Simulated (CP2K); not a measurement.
# AM1 run of CH4ClNSi (SMILES [H]/N=C(/[SiH3])Cl), part 2 of 2

CP2K 2026.2. Earlier steps stand in the parts before.

## (3) The triplet at the same level

Input file molecule.xyz:

```xyz
8

N     -0.134000     1.454700    -0.961900
C     -0.418500     0.335400    -0.490000
Si     0.653400    -0.598300     0.760300
Cl    -1.899100    -0.560600    -0.931300
H     -0.820600     1.817500    -1.623900
H      1.022600    -1.900500     0.155700
H     -0.163500    -0.822600     1.976900
H      1.851900     0.217300     1.058400
```

Input file mol.inp:

```
&GLOBAL
  PROJECT_NAME mol
  RUN_TYPE ENERGY_FORCE
  PRINT_LEVEL MEDIUM
&END

&FORCE_EVAL
  METHOD Quickstep
  &DFT
    CHARGE 0
    MULTIPLICITY 3
    SPIN_POLARIZED T
    &QS
      METHOD AM1
      EPS_DEFAULT 1.0E-10
      &SE
        &COULOMB
          CUTOFF [angstrom] 50
          RC_RANGE [angstrom] 0
        &END
        &EXCHANGE
          CUTOFF [angstrom] 50
          RC_RANGE [angstrom] 0
        &END
      &END
    &END
    &POISSON
      PERIODIC NONE
      POISSON_SOLVER ANALYTIC
    &END
    &SCF
      SCF_GUESS ATOMIC
      EPS_SCF 1.0E-06
      MAX_SCF 40
      &OT ON
        MINIMIZER DIIS
        PRECONDITIONER FULL_ALL
      &END
      &OUTER_SCF
        EPS_SCF 1.0E-06
        MAX_SCF 10
      &END
    &END
    &PRINT
      &MOMENTS
        PERIODIC F
        REFERENCE COM
        MAX_MOMENT 1
      &END
      &MO_CUBES
        NLUMO 3
        NHOMO -1
        WRITE_CUBE F
      &END
      &HIRSHFELD OFF
      &END
    &END
  &END
  &SUBSYS
    &CELL
      ABC [angstrom] 15.8 15.7 15.6
      PERIODIC NONE
    &END
    &TOPOLOGY
      COORD_FILE_NAME molecule.xyz
      COORD_FILE_FORMAT XYZ
      &CENTER_COORDINATES
      &END
    &END
  &END
  &PRINT
    &FORCES ON
    &END
  &END
&END
```

Command:

```
$ OMP_NUM_THREADS=1 cp2k.psmp -i mol.inp -o mol.out
```

Log:

```text
CP2K| version string:                                       CP2K version 2026.2
 CP2K| Input file name                                                   mol.inp

 GLOBAL| Basis set file name                                           BASIS_SET
 GLOBAL| Potential file name                                           POTENTIAL
 GLOBAL| Coordinate file name                                       molecule.xyz
 GLOBAL| Method name                                                        CP2K
 GLOBAL| Project name                                                        mol
 GLOBAL| Run type                                                   ENERGY_FORCE
 GLOBAL| FFT library                                                       FFTW3
 GLOBAL| Diagonalization library                                       ScaLAPACK
 GLOBAL| Global print level                                               MEDIUM
 GLOBAL| Total number of message passing processes                             1
 GLOBAL| Number of threads for this process                                    1
 GLOBAL| CPU model name                          AMD EPYC 7R43 64-Core Processor

 CELL| Volume [angstrom^3]:                                          3869.736000
 CELL| Vector a [angstrom]:      15.800     0.000     0.000   |a| =    15.800000
 CELL| Vector b [angstrom]:       0.000    15.700     0.000   |b| =    15.700000
 CELL| Vector c [angstrom]:       0.000     0.000    15.600   |c| =    15.600000
 CELL| Angle (b,c), alpha [degree]:                                    90.000000
 CELL| Angle (a,c), beta  [degree]:                                    90.000000
 CELL| Angle (a,b), gamma [degree]:                                    90.000000
 CELL| Numerically orthorhombic:                                             YES
 CELL| Periodicity                                                          NONE

 GENERATE|  Preliminary Number of Bonds generated:                             0
 GENERATE|  Achieved consistency in connectivity generation.

                                   2008 - 2015

 SEMIEMPIRICAL|                             Coulomb Integral cutoff/taper values
 SEMIEMPIRICAL| Cutoff [a.u.]                                             94.486
 SEMIEMPIRICAL| Taper  [a.u.]                                             94.486
 SEMIEMPIRICAL| Range  [a.u.]                                              0.000

 SEMIEMPIRICAL|                            Exchange Integral cutoff/taper values
 SEMIEMPIRICAL| Cutoff [a.u.]                                             94.486
 SEMIEMPIRICAL| Taper  [a.u.]                                             94.486
 SEMIEMPIRICAL| Range  [a.u.]                                              0.000

 ATOMIC KIND INFORMATION

  1. Atomic kind: N                                     Number of atoms:       1

     Orbital Basis Set                                           Nitrogen_STO-6G

       Number of orbital shell sets:                                           2
       Number of orbital shells:                                               2
       Number of primitive Cartesian functions:                               12
       Number of Cartesian basis functions:                                    4
       Number of spherical basis functions:                                    4
       Norm type:                                                              2

     AE Potential information for                                       Nitrogen
       Gaussian exponent of the core charge distribution:               3.555556
       Electronic configuration (s p d ...):                       2   3   0   0

  2. Atomic kind: C                                     Number of atoms:       1

     Orbital Basis Set                                             Carbon_STO-6G

       Number of orbital shell sets:                                           2
       Number of orbital shells:                                               2
       Number of primitive Cartesian functions:                               12
       Number of Cartesian basis functions:                                    4
       Number of spherical basis functions:                                    4
       Norm type:                                                              2

     AE Potential information for                                         Carbon
       Gaussian exponent of the core charge distribution:               3.373250
       Electronic configuration (s p d ...):                       2   2   0   0

  3. Atomic kind: Si                                    Number of atoms:       1

     Orbital Basis Set                                            Silicon_STO-6G

       Number of orbital shell sets:                                           2
       Number of orbital shells:                                               2
       Number of primitive Cartesian functions:                               12
       Number of Cartesian basis functions:                                    4
       Number of spherical basis functions:                                    4
       Norm type:                                                              2

     AE Potential information for                                        Silicon
       Gaussian exponent of the core charge distribution:               1.623245
       Electronic configuration (s p d ...):                       2   2   0   0

  4. Atomic kind: Cl                                    Number of atoms:       1

     Orbital Basis Set                                           Chlorine_STO-6G

[... 110 lines left out ...]
  eps_taylor     :   0.10000E-15                  max_taylor     :             4
  ----------------------------------- OT ---------------------------------------

  Step     Update method      Time    Convergence         Total energy    Change
  ------------------------------------------------------------------------------
     1 OT DIIS     0.15E+00    0.0     0.23187330       -26.8244550707 -2.68E+01
     2 OT DIIS     0.15E+00    0.0     0.11355149       -29.2881821268 -2.46E+00
     3 OT DIIS     0.15E+00    0.0     0.07378223       -29.9657038159 -6.78E-01
[... 36 lines of this table left out ...]
    40 OT DIIS     0.15E+00    0.0     0.00039008       -31.0248417699 -1.21E-04

  Leaving inner SCF loop after reaching    40 steps.

  Core-core repulsion energy [eV]:                           1321.64373777791457
  Core Hamiltonian energy [eV]:                             -1330.92168553813735
  Two-electron integral energy [eV]:                        -1669.90186146150927
  Electronic energy [eV]:                                   -2165.87261626889222

  Total energy [eV]:                                         -844.22887849097742

  Atomic reference energy [eV]:                               847.31483826584974
  Heat of formation [kcal/mol]:                                71.16392863406321

  outer SCF iter =    1 RMS gradient =   0.39E-03 energy =        -31.0248417699

  ----------------------------------- OT ---------------------------------------
  Minimizer      : DIIS                : direct inversion
                                         in the iterative subspace
                                         using   7 DIIS vectors
                                         safer DIIS on
  Preconditioner : FULL_ALL            : diagonalization, state selective
  Precond_solver : DEFAULT
  stepsize       :    0.15000000                  energy_gap     :    0.08000000
  eps_taylor     :   0.10000E-15                  max_taylor     :             4
  ----------------------------------- OT ---------------------------------------

  Step     Update method      Time    Convergence         Total energy    Change
  ------------------------------------------------------------------------------
     1 OT DIIS     0.15E+00    0.0     0.00057799       -31.0250047972 -1.63E-04
     2 OT DIIS     0.15E+00    0.0     0.00049763       -31.0250271236 -2.23E-05
     3 OT DIIS     0.15E+00    0.0     0.00029335       -31.0250887032 -6.16E-05
[... 15 lines of this table left out ...]
    19 OT DIIS     0.15E+00    0.0     0.00000076       -31.0253527499 -1.01E-09

  *** SCF run converged in    19 steps ***

  Core-core repulsion energy [eV]:                           1321.64373777791457
  Core Hamiltonian energy [eV]:                             -1330.83642522323589
  Two-electron integral energy [eV]:                        -1670.10019103681338
  Electronic energy [eV]:                                   -2165.88652074164247

  Total energy [eV]:                                         -844.24278296372813

  Atomic reference energy [eV]:                               847.31483826584974
  Heat of formation [kcal/mol]:                                70.84328384971394

  outer SCF iter =    2 RMS gradient =   0.76E-06 energy =        -31.0253527499
  outer SCF loop converged in   2 iterations or   59 steps

 POPULATION ANALYSIS

 # Atom  Element  Kind  Atomic population (alpha,beta)   Net charge  Spin moment
      1     N        1           3.102491     1.992652    -0.095144     1.109839
      2     C        2           2.586052     1.971082    -0.557134     0.614970
      3     Si       3           1.513450     1.567959     0.918591    -0.054508
[... 4 lines of this table left out ...]
      8     H        5           0.589021     0.589453    -0.178474    -0.000431
 # Total charge and spin        13.000000    11.000000     0.000000

 SE_DIPOLE| Dipole type                                             non-periodic
 SE_DIPOLE| Moment [a.u.]          -0.07083933      -0.28383980       0.12043084
 SE_DIPOLE| Moment [Debye]         -0.18005559      -0.72144873       0.30610462
 SE_DIPOLE| Derivative [a.u.]       0.00000000       0.00000000       0.00000000

 *** WARNING in qs_scf_post_se.F:140 :: Printing of MO cube files not ***
 *** implemented for Semi-Empirical method.                           ***

 ENERGY| Total FORCE_EVAL ( QS ) energy [hartree]            -31.025352750028919

 FORCES| Atomic forces [hartree/bohr]
 FORCES|   Atom     x               y               z               |f|
 FORCES|      1 -5.18452885E-02  5.96456236E-02 -6.89934929E-02   1.04907752E-01
 FORCES|      2  7.31005956E-03 -1.22530128E-01  7.68321307E-02   1.44811068E-01
 FORCES|      3 -1.98937140E-02  1.15981284E-02 -1.97882916E-02   3.03620310E-02
[... 5 lines of this table left out ...]
 FORCES| Sum    -1.38777878E-16  4.85722573E-16 -6.24500451E-16
 FORCES| Total atomic force                                       8.03235041E-16

 MEMORY| Estimated peak process memory [MiB]                                 188

 -------------------------------------------------------------------------------
 ----                             MULTIGRID INFO                            ----
 -------------------------------------------------------------------------------
 total grid count     :          2970              cutoff [a.u.]            1.00

 -------------------------------------------------------------------------------
 -                                                                             -
 -                                T I M I N G                                  -
 -                                                                             -
 -------------------------------------------------------------------------------
 SUBROUTINE                       CALLS  ASD         SELF TIME        TOTAL TIME
                                MAXIMUM       AVERAGE  MAXIMUM  AVERAGE  MAXIMUM
 CP2K                                 1  1.0    0.004    0.004    1.202    1.202
 qs_forces                            1  2.0    0.000    0.000    1.189    1.189
 qs_energies                          1  3.0    0.000    0.000    1.186    1.186
 scf_env_do_scf                       1  4.0    0.000    0.000    1.182    1.182
 scf_env_do_scf_inner_loop           59  5.0    0.003    0.003    1.158    1.158
 qs_scf_new_mos                      59  6.0    0.000    0.000    1.084    1.084
 qs_scf_loop_do_ot                   59  7.0    0.000    0.000    1.084    1.084
 ot_scf_mini                         59  8.0    0.001    0.001    1.040    1.040
 dbcsr_multiply_generic            2649 11.3    0.052    0.052    0.942    0.942
 ot_mini                             59  9.0    0.000    0.000    0.736    0.736
 qs_ot_get_derivative               118 10.0    0.001    0.001    0.579    0.579
 make_m2s                          5298 12.3    0.027    0.027    0.435    0.435
 qs_ot_get_derivative_diag           90 11.0    0.001    0.001    0.334    0.334
 make_images                       5298 13.3    0.074    0.074    0.258    0.258
 multiply_cannon                   2649 12.3    0.154    0.154    0.250    0.250
 -------------------------------------------------------------------------------

 -------------------------------------------------------------------------------
```

Wall time 2.2 s (1 thread of AMD EPYC 7R43 (Zen 3), shared host); peak memory 0.18 GiB.

## (4) Summary of results

This closing draws on all 2 parts.

At AM1:

```
                                          quantity          value
                             singlet: total energy   -31.14252 Eh
                            singlet: dipole moment         0.91 D
                              singlet: HOMO energy      -11.06 eV
                              singlet: LUMO energy        0.41 eV
                            singlet: HOMO–LUMO gap       11.47 eV
singlet: heat of formation at this unrelaxed shape  -2.7 kcal/mol
                 singlet: largest force on an atom     2.673 eV/Å
                             triplet: total energy   -31.02535 Eh
                            triplet: dipole moment         0.80 D
triplet: heat of formation at this unrelaxed shape  70.8 kcal/mol
                 triplet: largest force on an atom     7.446 eV/Å
  vertical energy of the triplet above the singlet       3.188 eV
```

What this shows: At this shape the triplet lies 3.19 eV (74 kcal/mol) above the singlet. The largest force (singlet) is 2.67 eV/Å: the shape isn't a stationary point for this species at this level.
